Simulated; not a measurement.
# FH₅OSSi₂: two torsions, part 2 of 2

How does the energy of FH5OSSi2, SMILES O[Si](F)([SiH3])S change over two coordinates at once? A grid of runs gives the map.

RKS PBE0-D4/def2-SVP. The steps go on from the part before.

### Step 6. Point (0°, 36°)

The input, input.yaml:

```yaml
crystal:
  periodic: [false, false, false]
  atoms:
    - { symbol: O, position_ang: [-1.883152, 0.313123, 0.657059] }
    - { symbol: Si, position_ang: [-0.262425, 0.020133, 0.628286] }
    - { symbol: F, position_ang: [0.131252, -0.960355, -0.611294] }
    - { symbol: Si, position_ang: [0.330465, -1.01919, 2.626445] }
    - { symbol: S, position_ang: [0.760342, 1.869962, 0.267257] }
    - { symbol: H, position_ang: [-2.371206, 0.04098, 1.442293] }
    - { symbol: H, position_ang: [1.801578, -1.280831, 2.603525] }
    - { symbol: H, position_ang: [0.013149, -0.101056, 3.760513] }
    - { symbol: H, position_ang: [-0.397983, -2.311186, 2.803169] }
    - { symbol: H, position_ang: [1.911551, 1.430869, 0.822257] }
basis:
  gaussian: { orbitals: def2-SVP }
hamiltonian:
  xc: pbe0
  dispersion: d4
output:
  forces: true
```

Run with:

```sh
$ dft run input.yaml --threads 1 --pin off --max-ram 2560MiB --backend cpu --events-out ev --progress --plain --runs-dir out
```

Log:

```text
Warning: RAYON_NUM_THREADS=1 ignored (pool sized by the plan → 1); use --threads N
Engine: dft, aarch64-unknown-linux-gnu
Functional definition: PBE0
  parameter a = 0.25
  parameter kappa = 0.804
  parameter beta = 0.06672455060314922
  exchange = (1 - a)*pbe_x(kappa = kappa, mu = beta*pi^2/3) + a*exact_x
  correlation = pbe_c(beta = beta)
1007 factors; integrals over basis functions are off by at most 1.2e-3 eV
mean field evaluation 1: about -31407.3538 eV, gradient 5.2e1 eV
mean field evaluation 2: about -31400.0308 eV, gradient 8.3e1 eV
mean field evaluation 4: about -31411.9563 eV, gradient 2.8e0 eV
mean field evaluation 8: about -31412.0345 eV, gradient 1.6e-1 eV
mean field evaluation 16: about -31412.0346 eV, gradient 2.3e-5 eV
mean field -31412.03455880 eV, -1154.3709781942 hartree, gradient 2.3e-5 eV, S^2 0.000000; 0 other end points of the search recorded, 0 dependent functions left out
the calculation of the forces begins
reference -31412.03458442 eV, -1154.3709791358 hartree; 33, 33 occupied and 74, 74 virtual orbitals, 1007 factors
Total energy: -31412.26589117 eV, -1154.3794795020 hartree
Atom 0 at    -1.883152     0.313123     0.657059 Å, force    -0.182167     0.043315    -0.207987 eV/Å
Atom 1 at    -0.262425     0.020133     0.628286 Å, force     0.279837     0.042720     0.015736 eV/Å
Atom 2 at     0.131252    -0.960355    -0.611294 Å, force    -0.284302     0.009650     0.172333 eV/Å
Atom 3 at     0.330465    -1.019190     2.626445 Å, force     0.346791    -0.010351    -0.030480 eV/Å
Atom 4 at     0.760342     1.869962     0.267257 Å, force    -0.181754    -0.016908     0.185090 eV/Å
Atom 5 at    -2.371206     0.040980     1.442293 Å, force     0.081882     0.026295    -0.178711 eV/Å
Atom 6 at     1.801578    -1.280831     2.603525 Å, force     0.011844    -0.028854     0.086440 eV/Å
Atom 7 at     0.013149    -0.101056     3.760513 Å, force    -0.039229    -0.009428     0.035489 eV/Å
Atom 8 at    -0.397983    -2.311186     2.803169 Å, force    -0.048235     0.006925     0.000376 eV/Å
Atom 9 at     1.911551     1.430869     0.822257 Å, force     0.015332    -0.063364    -0.078286 eV/Å
Dipole moment:    -0.035553    -0.142777     0.563986 e Å
```

Run time: 4.8 s. Hardware: 1 thread of Arm Neoverse V2, shared host; peak memory 0.21 GiB.

That is 16.6 kJ/mol from the zero.

### Step 7. All points together

100 points were computed. Energies in kJ/mol, from the relaxed molecule at the same level:

| dihedral Si4–Si2–S5–H10 (°) ↓, dihedral H6–O1–Si2–Si4 (°) → | −180 | −144 | −108 | −72 | −36 | 0 | 36 | 72 | 108 | 144 |
| --- | --- | --- | --- | --- | --- | --- | --- | --- | --- | --- |
| 144 | 6.2 | 11.6 | 14.3 | 11.9 | 11.7 | 16.7 | 20.3 | 18.4 | 11.2 | 5.2 |
| 108 | 1.7 | 8.1 | 13.4 | 11.8 | 9.7 | 13.0 | 17.9 | 18.6 | 11.9 | 2.9 |
| 72 | 0.5 | 4.5 | 9.6 | 10.3 | 9.5 | 11.3 | 14.1 | 15.3 | 11.6 | 3.9 |
| 36 | 6.1 | 7.7 | 10.3 | 11.6 | 13.7 | 16.6 | 17.0 | 15.5 | 12.5 | 8.4 |
| 0 | 10.5 | 13.2 | 14.5 | 14.3 | 17.1 | 22.3 | 23.5 | 19.9 | 14.1 | 10.3 |
| −36 | 5.8 | 10.8 | 13.8 | 12.4 | 13.3 | 19.0 | 23.2 | 21.4 | 13.4 | 5.8 |
| −72 | 2.0 | 6.8 | 11.3 | 10.5 | 9.8 | 14.3 | 20.1 | 22.0 | 15.7 | 5.2 |
| −108 | 5.9 | 7.3 | 10.7 | 10.7 | 10.5 | 13.8 | 18.5 | 22.2 | 21.0 | 12.3 |
| −144 | 10.8 | 10.2 | 10.9 | 10.6 | 12.0 | 15.3 | 17.2 | 17.8 | 17.7 | 14.9 |
| −180 | 10.1 | 12.0 | 12.6 | 11.2 | 12.8 | 17.4 | 18.8 | 16.5 | 12.5 | 10.0 |

On the same grid, largest force on an atom (eV/Å):

```
dihedral Si4–Si2–S5–H10 (°) ↓, dihedral H6–O1–Si2–Si4 (°) →  −180  −144  −108   −72   −36     0    36    72   108   144
                                                        144  0.40  0.56  0.51  0.41  0.41  0.43  0.49  0.52  0.33  0.24
                                                        108  0.20  0.37  0.32  0.32  0.34  0.36  0.37  0.42  0.24  0.13
                                                         72  0.08  0.22  0.29  0.32  0.33  0.35  0.41  0.46  0.29  0.20
                                                         36  0.22  0.39  0.46  0.39  0.33  0.35  0.52  0.56  0.40  0.22
                                                          0  0.35  0.50  0.50  0.41  0.35  0.39  0.58  0.62  0.44  0.24
                                                        −36  0.37  0.53  0.48  0.38  0.38  0.41  0.58  0.61  0.43  0.25
                                                        −72  0.26  0.42  0.38  0.34  0.37  0.39  0.53  0.56  0.40  0.26
                                                       −108  0.20  0.35  0.37  0.38  0.38  0.40  0.47  0.51  0.35  0.25
                                                       −144  0.27  0.43  0.49  0.42  0.43  0.45  0.52  0.57  0.41  0.25
                                                       −180  0.40  0.54  0.55  0.47  0.47  0.48  0.57  0.58  0.41  0.29
```

Energy (kJ/mol) at eleven even steps along the easiest path on the interpolated surface, from (−180°, 72°): 0.1, 0.9, 3.3, 6.2, 8.6, 9.9, 9.5, 7.5, 5.0, 3.2, 1.9.

### Step 8. Results

This closing draws on all 2 parts.

| quantity | value |
| --- | --- |
| lowest point | (−180°, 72°), 0.5 kJ/mol |
| highest computed point | (36°, 0°), 23.0 kJ/mol above the lowest |
| largest force on an atom (eV/Å) | 0.08 at (−180°, 72°) to 0.62 at (72°, 0°); 0.08 at the lowest point |
| time for the whole task | 10 min on 1 thread, shared host |

The lowest computed point is at (−180°, 72°), 0.5 kJ/mol from the relaxed molecule at the same level. There are further wells near (−180°, −72°) (1.5 kJ/mol above the lowest at that grid point); (−36°, 72°) (8.9 kJ/mol above the lowest at that grid point); (−36°, −72°) (9.3 kJ/mol above the lowest at that grid point). The highest computed point, (36°, 0°), lies 23.0 kJ/mol above the lowest. On the interpolated surface the easiest way out of the lowest well to the well at (−180°, −72°) passes a barrier of about 10 kJ/mol. Round the minimum the valley is somewhat tilted: raising dihedral H6–O1–Si2–Si4 shifts the best value of dihedral Si4–Si2–S5–H10 downwards (coupling k₁₂/√(k₁₁k₂₂) about 0.4).
